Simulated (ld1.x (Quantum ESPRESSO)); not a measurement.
**A TM potential for antimony, from input to tests**

Do these settings give a usable potential? It is generated, then checked for transferability, scattering, ghosts and hardness.

The numbers are computed with ld1.x (Quantum ESPRESSO) 7.5 (PBE, scalar-relativistic, spin-unpolarised reference atom).

## (1) The atom and the settings

The settings as typed:

```json
{"element": "antimony (Sb, Z = 51)", "type": "norm-conserving Troullier–Martins (Kleinman–Bylander form)", "frozen core": "[Kr] 4d10", "valence charge": "5", "reference configuration": "5s2 5p1 (charge +2)", "partial waves": "5p (bound): rc 1.80 bohr; 5d channel at 0.1 Ry: rc 1.70 bohr; 5s (bound): rc 1.95 bohr", "local potential": "the s channel", "core correction": "not asked for"}
```

The outer shells as boxes (Hund's rule for the drawing; the calculation is spin-unpolarised):

```
[Kr] core
4d [↑↓][↑↓][↑↓][↑↓][↑↓]
5s [↑↓]
5p [↑ ][  ][  ]
```

An earlier all-electron run gives the scale for the radii.

All-electron outer shells of the reference configuration (PBE, scalar-relativistic, ld1.x):

```tsv
shell	level (eV)	outermost node (bohr)	outermost maximum (bohr)
5s	-29.42	0.95	1.83
5p	-20.08	1.03	2.16
5d	-9.49	1.31	3.30
4f	-4.64	–	4.86
```

## (2) The generation run

File Sb.in:

```
 &input
   title='Sb', zed=51., rel=1, dft='PBE', iswitch=3,
   config='[Kr] 4d10 5s2 5p1 5d-2',
   nld=3, rlderiv=2.15, eminld=-4.0, emaxld=5.0, deld=0.02
 /
 &inputp
   pseudotype=2, tm=.true., lloc=0,
   nlcc=.false.,
   file_pseudopw='Sb.UPF', file_wfcaegen='ae.wfc', file_wfcncgen='nc.wfc', file_beta='beta', file_chi='chi'
 /
3
5P  2  1   1.00   0.00  1.80  1.80  0.0
5D  3  2  -2.00   0.10  1.70  1.70  0.0
5S  1  0   2.00   0.00  1.95  1.95  0.0
 &test
   configts(1)='5s2 5p1'
 /
```

Command:

```bash
$ ld1.x < Sb.in > Sb.out
```

What the program wrote to Sb.out (without the banner and most projector matrices):

```text
     Program LD1 v.7.5
     --------------------------- All-electron run ----------------------------

     Sb
     scalar relativistic calculation

     atomic number is 51.00
     dft =PBE   lsd =0 sic =0 latt =0  beta=0.20 tr2=1.0E-14
     Exchange-correlation= PBE
                           (   1   4   3   4   0   0   0)
     mesh =1243 r(mesh) =  98.80758 a.u. xmin = -7.00 dx = 0.01250
     1 Ry =  13.60569312 eV, c = 137.03599908

     n l     nl                  e(Ry)          e(Ha)          e(eV)
     1 0     1S 1( 2.00)     -2228.8101     -1114.4051    -30324.5064
     2 0     2S 1( 2.00)      -340.3153      -170.1576     -4630.2254
     2 1     2P 1( 6.00)      -305.6506      -152.8253     -4158.5889
     3 0     3S 1( 2.00)       -67.8144       -33.9072      -922.6621
     3 1     3P 1( 6.00)       -56.5154       -28.2577      -768.9314
     4 0     4S 1( 2.00)       -12.2945        -6.1473      -167.2757
     4 1     4P 1( 6.00)        -8.8359        -4.4180      -120.2191
     3 2     3D 1(10.00)       -39.2777       -19.6389      -534.4009
     4 2     4D 1(10.00)        -3.8115        -1.9058       -51.8583
     5 0     5S 1( 2.00)        -2.1620        -1.0810       -29.4161
     5 1     5P 1( 1.00)        -1.4759        -0.7380       -20.0809

     final scf error:  9.0E-15 reached in  24 iterations

     Etot =  -12961.123165 Ry,   -6480.561582 Ha, -176345.064312 eV

     Ekin =   13556.341103 Ry,    6778.170551 Ha,  184443.416914 eV
     Encl =  -31281.693787 Ry,  -15640.846894 Ha, -425609.126034 eV
     Eh   =    5103.429201 Ry,    2551.714601 Ha,   69435.691589 eV
     Exc  =    -339.199682 Ry,    -169.599841 Ha,   -4615.046780 eV

     normalization and overlap integrals

     s(1S/1S) =  1.000000  <r> =   0.0284  <r2> =    0.0011  r(max) =   0.0184
     s(2S/2S) =  1.000000  <r> =   0.1226  <r2> =    0.0177  r(max) =   0.1034
     s(2P/2P) =  1.000000  <r> =   0.1071  <r2> =    0.0140  r(max) =   0.0826
     s(3S/3S) =  1.000000  <r> =   0.3305  <r2> =    0.1249  r(max) =   0.2991
     s(3P/3P) =  1.000000  <r> =   0.3287  <r2> =    0.1254  r(max) =   0.2918
     s(4S/4S) =  1.000000  <r> =   0.7907  <r2> =    0.7069  r(max) =   0.7266
     s(4P/4P) =  1.000000  <r> =   0.8520  <r2> =    0.8284  r(max) =   0.7639
     s(3D/3D) =  1.000000  <r> =   0.3054  <r2> =    0.1106  r(max) =   0.2449
     s(4D/4D) =  1.000000  <r> =   1.0249  <r2> =    1.2378  r(max) =   0.8442
     s(5S/5S) =  1.000000  <r> =   2.0882  <r2> =    4.9072  r(max) =   1.8325
     s(5P/5P) =  1.000000  <r> =   2.4975  <r2> =    7.0536  r(max) =   2.1558

     ------------------------ End of All-electron run ------------------------

     --------------------- Generating NC pseudopotential ---------------------

      Generating local pot.: lloc=0, matching radius rcloc =   1.9500

      Wfc   5P  rcut= 1.810  Using Troullier-Martins method

      Wfc   5D  rcut= 1.679  Using Troullier-Martins method

     ------------------- End of pseudopotential generation -------------------

     [... the all-electron block is printed once more ...]


     Computing logarithmic derivative in   2.14244
     Computing logarithmic derivative in   2.14244
     Computing the partial wave expansion
       no projector for channel:   0
     R is outside the sphere for l=    1 j= 0.00
     R is outside the sphere for l=    2 j= 0.00

     ---------------------- Testing the pseudopotential ----------------------

     Sb
     scalar relativistic calculation

     atomic number is 51.00   valence charge is  5.00
     dft =PBE   lsd =0 sic =0 latt =0  beta=0.20 tr2=1.0E-14
     mesh =1243 r(mesh) =  98.80758 xmin = -7.00 dx = 0.01250

     n l     nl             e AE (Ry)        e PS (Ry)    De AE-PS (Ry)
     1 0     5S   1( 2.00)       -2.16204       -2.16205        0.00001
     2 1     5P   1( 1.00)       -1.47592       -1.47592       -0.00001

     eps = 5.5E-15  iter = 14

     Etot =  -12961.123165 Ry,   -6480.561582 Ha, -176345.064312 eV
     Etotps =    -8.990449 Ry,      -4.495225 Ha,    -122.321292 eV

     Ekin =       2.279125 Ry,       1.139563 Ha,      31.009082 eV
     Encl =     -13.434384 Ry,      -6.717192 Ha,    -182.784110 eV
     Ehrt =       3.628866 Ry,       1.814433 Ha,      49.373241 eV
     Ecxc =      -1.525848 Ry,      -0.762924 Ha,     -20.760216 eV
     Epseu=       0.061791 Ry,       0.030896 Ha,       0.840711 eV

     ---------------------- End of pseudopotential test ----------------------
```

Run time: 1.4 s. Hardware: 1 thread of Neoverse-V1, shared host. (Generation and the later configuration tests together.)

All-electron and pseudo partial waves u(r) = r·R(r), from the program's wave files:

```csv
r (bohr),5s AE,5s PS
0.098,-0.1580,0.0153
0.195,0.2012,0.0314
0.292,0.2207,0.0494
0.390,-0.0341,0.0706
0.488,-0.2801,0.0961
0.585,-0.3975,0.1270
0.682,-0.3851,0.1648
0.780,-0.2783,0.2112
0.878,-0.1202,0.2668
0.975,0.0536,0.3308
1.072,0.2226,0.4025
1.170,0.3760,0.4800
1.268,0.5056,0.5584
1.365,0.6088,0.6316
1.463,0.6884,0.6961
1.560,0.7446,0.7464
1.658,0.7814,0.7816
1.755,0.8007,0.8007
1.852,0.8059,0.8059
1.950,0.7993,0.7993
2.047,0.7833,0.7833
2.145,0.7597,0.7597
2.242,0.7307,0.7307
2.340,0.6972,0.6972
2.438,0.6609,0.6609
2.535,0.6233,0.6233
```

## (3) Configuration tests

File Sb.test.in:

```
 &input
   title='Sb', zed=51., rel=1, dft='PBE', iswitch=2,
   config='[Kr] 4d10 5s2 5p1 5d-2'
 /
 &test
   file_pseudo='Sb.UPF', nconf=8,
   configts(1)='5s2 5p1',
   configts(2)='5s2 5p3',
   configts(3)='5s2 5p2',
   configts(4)='5s2 5p0',
   configts(5)='5s0 5p5',
   configts(6)='5s1 5p4',
   configts(7)='5s1 5p3',
   configts(8)='5s1 5p0'
 /
```

Command:

```bash
$ ld1.x < Sb.test.in > Sb.test.out
```

Sb.test.out, the pseudopotential blocks:

```text
     ---------------------- Testing the pseudopotential ----------------------

     Sb
     scalar relativistic calculation

     atomic number is 51.00   valence charge is  5.00
     dft =PBE   lsd =0 sic =0 latt =0  beta=0.20 tr2=1.0E-14
     mesh =1243 r(mesh) =  98.80758 xmin = -7.00 dx = 0.01250

     n l     nl             e AE (Ry)        e PS (Ry)    De AE-PS (Ry)
     1 0     5S   1( 2.00)       -2.16204       -2.16205        0.00001
     2 1     5P   1( 1.00)       -1.47592       -1.47592       -0.00001

     eps = 5.6E-15  iter = 14

     Etot =  -12961.123165 Ry,   -6480.561582 Ha, -176345.064311 eV
     Etotps =    -8.990449 Ry,      -4.495225 Ha,    -122.321292 eV

     Ekin =       2.279125 Ry,       1.139563 Ha,      31.009082 eV
     Encl =     -13.434384 Ry,      -6.717192 Ha,    -182.784110 eV
     Ehrt =       3.628866 Ry,       1.814433 Ha,      49.373241 eV
     Ecxc =      -1.525848 Ry,      -0.762924 Ha,     -20.760216 eV
     Epseu=       0.061791 Ry,       0.030896 Ha,       0.840711 eV

     ---------------------- End of pseudopotential test ----------------------

     ---------------------- Testing the pseudopotential ----------------------

     Sb
     [...]
     n l     nl             e AE (Ry)        e PS (Ry)    De AE-PS (Ry)
     1 0     5S   1( 2.00)       -0.94302       -0.94298       -0.00005
     2 1     5P   1( 3.00)       -0.35484       -0.35607        0.00123

     eps = 8.0E-15  iter = 21

     Etot =  -12962.908074 Ry,   -6481.454037 Ha, -176369.349231 eV
     Etotps =   -10.777561 Ry,      -5.388780 Ha,    -146.636184 eV
     dEtot_ae =      -1.784909 Ry
     dEtot_ps =      -1.787112 Ry,   Delta E=       0.002203 Ry

     [...]
     ---------------------- End of pseudopotential test ----------------------

     ---------------------- Testing the pseudopotential ----------------------

     Sb
     [...]
     n l     nl             e AE (Ry)        e PS (Ry)    De AE-PS (Ry)
     1 0     5S   1( 2.00)       -1.51689       -1.51702        0.00012
     2 1     5P   1( 2.00)       -0.88146       -0.88244        0.00098

     eps = 8.6E-15  iter = 15

     Etot =  -12962.296789 Ry,   -6481.148394 Ha, -176361.032276 eV
     Etotps =   -10.165006 Ry,      -5.082503 Ha,    -138.301958 eV
     dEtot_ae =      -1.173624 Ry
     dEtot_ps =      -1.174557 Ry,   Delta E=       0.000934 Ry

     [...]
     ---------------------- End of pseudopotential test ----------------------

     ---------------------- Testing the pseudopotential ----------------------

     Sb
     [...]
     n l     nl             e AE (Ry)        e PS (Ry)    De AE-PS (Ry)
     1 0     5S   1( 2.00)       -2.85948       -2.85482       -0.00466
     2 1     5P   1( 0.00)       -2.12122       -2.11433       -0.00689  !

     eps = 3.5E-16  iter = 14

     Etot =  -12959.328843 Ry,   -6479.664422 Ha, -176320.651321 eV
     Etotps =    -7.198123 Ry,      -3.599061 Ha,     -97.935452 eV
     dEtot_ae =       1.794322 Ry
     dEtot_ps =       1.792326 Ry,   Delta E=       0.001995 Ry

     [...]
     ---------------------- End of pseudopotential test ----------------------

     ---------------------- Testing the pseudopotential ----------------------

     Sb
     [...]
     n l     nl             e AE (Ry)        e PS (Ry)    De AE-PS (Ry)
     1 0     5S   1( 0.00)       -1.05555       -1.04954       -0.00601  !
     2 1     5P   1( 5.00)       -0.43686       -0.43780        0.00094

     eps = 2.0E-15  iter = 12

     Etot =  -12961.700416 Ry,   -6480.850208 Ha, -176352.918216 eV
     Etotps =    -9.577020 Ry,      -4.788510 Ha,    -130.301997 eV
     dEtot_ae =      -0.577251 Ry
     dEtot_ps =      -0.586571 Ry,   Delta E=       0.009320 Ry

     [...]
     ---------------------- End of pseudopotential test ----------------------

     ---------------------- Testing the pseudopotential ----------------------

     Sb
     [...]
     n l     nl             e AE (Ry)        e PS (Ry)    De AE-PS (Ry)
     1 0     5S   1( 1.00)       -1.00144       -0.99939       -0.00206
     2 1     5P   1( 4.00)       -0.39734       -0.39866        0.00131

     eps = 5.5E-15  iter = 21

     Etot =  -12962.311861 Ry,   -6481.155930 Ha, -176361.237344 eV
     Etotps =   -10.183526 Ry,      -5.091763 Ha,    -138.553931 eV
     dEtot_ae =      -1.188696 Ry
     dEtot_ps =      -1.193077 Ry,   Delta E=       0.004381 Ry

     [...]
     ---------------------- End of pseudopotential test ----------------------

     ---------------------- Testing the pseudopotential ----------------------

     Sb
     [...]
     n l     nl             e AE (Ry)        e PS (Ry)    De AE-PS (Ry)
     1 0     5S   1( 1.00)       -1.57755       -1.57497       -0.00258
     2 1     5P   1( 3.00)       -0.92940       -0.93046        0.00106

     eps = 6.4E-15  iter = 18

     Etot =  -12961.654969 Ry,   -6480.827485 Ha, -176352.299875 eV
     Etotps =    -9.525293 Ry,      -4.762647 Ha,    -129.598218 eV
     dEtot_ae =      -0.531804 Ry
     dEtot_ps =      -0.534844 Ry,   Delta E=       0.003040 Ry

     [...]
     ---------------------- End of pseudopotential test ----------------------

     ---------------------- Testing the pseudopotential ----------------------

     Sb
     [...]
     n l     nl             e AE (Ry)        e PS (Ry)    De AE-PS (Ry)
     1 0     5S   1( 1.00)       -3.65910       -3.62071       -0.03839  !
     2 1     5P   1( 0.00)       -2.86151       -2.82599       -0.03552  !

     eps = 9.1E-16  iter = 12

     Etot =  -12956.073328 Ry,   -6478.036664 Ha, -176276.357778 eV
     Etotps =    -3.959187 Ry,      -1.979593 Ha,     -53.867483 eV
     dEtot_ae =       5.049837 Ry
     dEtot_ps =       5.031262 Ry,   Delta E=       0.018575 Ry

     [...]
     ---------------------- End of pseudopotential test ----------------------
```

Excitation and ionisation energies from 5s2 5p1, with the error of the potential.

```csv
valence configuration,charge,ΔE all-electron (eV),error AE − PS (meV)
5s2 5p3,0,-24.285,+30
5s2 5p2,+1,-15.968,+13
5s2 5p0,+3,24.413,+27
5s0 5p5,0,-7.854,+127
5s1 5p4,0,-16.173,+60
5s1 5p3,+1,-7.236,+41
5s1 5p0,+4,68.707,+253
```

## (4) Logarithmic derivatives

Taken from the files of the generation run. The phase is arctan(r·u′/u) with u = r·R, unwrapped, with energies in Ry. A pole is an energy at which the radial function vanishes at the test radius. The pseudo phase is shifted by a multiple of π to meet the all-electron one at the reference energy. Levels narrower than the energy grid can be missing from the poles. The last column is the largest difference on the grid between −1 and +1 Ry.

```tsv
channel	radius (bohr)	reference (Ry)	poles AE	poles PS	window around the reference with phases within 0.05 rad (Ry)	largest difference near zero (rad)
s	2.14	-2.16	0.72	0.56	below 2.7	0.014
p	2.14	-1.48	2.47	2.14	below 4.3	0.015
d	2.14	0.10	-3.62	none	above -3.2	0.010
```

Phases (rad) along the scan:

```csv
E (Ry),p AE,p PS,s AE,s PS
-4.00,1.217,1.211,1.077,1.073
-3.52,1.164,1.158,0.930,0.925
-3.04,1.086,1.080,0.634,0.629
-2.56,0.958,0.953,0.004,0.002
-2.08,0.725,0.722,-0.740,-0.740
-1.60,0.257,0.257,-1.131,-1.133
-1.12,-0.445,-0.448,-1.318,-1.322
-0.64,-0.946,-0.954,-1.422,-1.428
-0.16,-1.198,-1.209,-1.490,-1.498
0.32,-1.335,-1.348,-1.538,-1.549
0.80,-1.420,-1.434,-1.576,-1.590
1.28,-1.478,-1.494,-1.608,-1.627
1.76,-1.521,-1.540,-1.637,-1.662
2.24,-1.556,-1.578,-1.664,-1.700
2.72,-1.585,-1.611,-1.692,-1.744
3.20,-1.612,-1.642,-1.722,-1.800
3.68,-1.637,-1.673,-1.757,-1.885
4.16,-1.661,-1.707,-1.798,-2.035
4.64,-1.687,-1.745,-1.853,-2.383
```

## (5) Cutoff and ghost test in a Bessel basis

This step uses the generator's waves and projectors in a separate script. Basis: spherical Bessel functions vanishing at 20 bohr, q² up to the cutoff; potential fixed at the reference.

All-electron valence levels (Ry): 5p -1.4759, 5s -2.1620. The lowest levels of each channel (Ry) by cutoff; the last column sums, over occupied levels, occupation times the distance from the level at 400 Ry. A positive value at high cutoff is not a bound level.

```csv
cutoff (Ry),p #1,d #1,s #1,f #1,Σ f·Δε (mRy)
8,-1.4521,-0.8321,-2.1221,-0.3255,103.8
15,-1.4559,-0.8372,-2.1505,-0.3258,43.1
21,-1.4633,-0.8473,-2.1552,-0.3259,26.3
30,-1.4737,-0.8552,-2.1609,-0.3260,4.6
35,-1.4749,-0.8592,-2.1616,-0.3260,1.9
45,-1.4751,-0.8668,-2.1617,-0.3260,1.5
50,-1.4753,-0.8736,-2.1619,-0.3260,1.0
60,-1.4757,-0.8891,-2.1620,-0.3260,0.3
400,-1.4759,-4.2384,-2.1621,-0.3260,0.0
```

The sum stays within 10 mRy from 30 Ry and within 1 mRy from 50 Ry. The sum leaves out empty levels, which can need more. Ghost test: ghost state, bound below the all-electron valence or empty levels of the same l: d at -57.7 eV.

## (6) Summary of results

| quantity | value |
| --- | --- |
| cutoffs for 10 and 1 mRy, occupied levels | 30 Ry and 50 Ry |
| bound ghosts | d at -57.67 eV |
| largest test error (AE − PS) | +253 meV, for 5s1 5p0 |
| largest phase difference near zero energy, channels read | 0.015 rad |

**Reading.** A bound ghost (d) makes it unfit for use: electrons can fall into a state that the atom doesn't have. By total energies transferability is poor: the largest error is 253 meV on 68.7 eV, for 5s1 5p0. That test lies far up in energy; among those under 40 eV, nearer to bonding, the largest error is 127 meV. By its cutoff, 30 Ry for the looser tolerance, it is soft on the atom at that tolerance. Near zero energy the phases of the channels with partial waves agree within 0.015 rad. All of this concerns the isolated atom, not yet a solid.
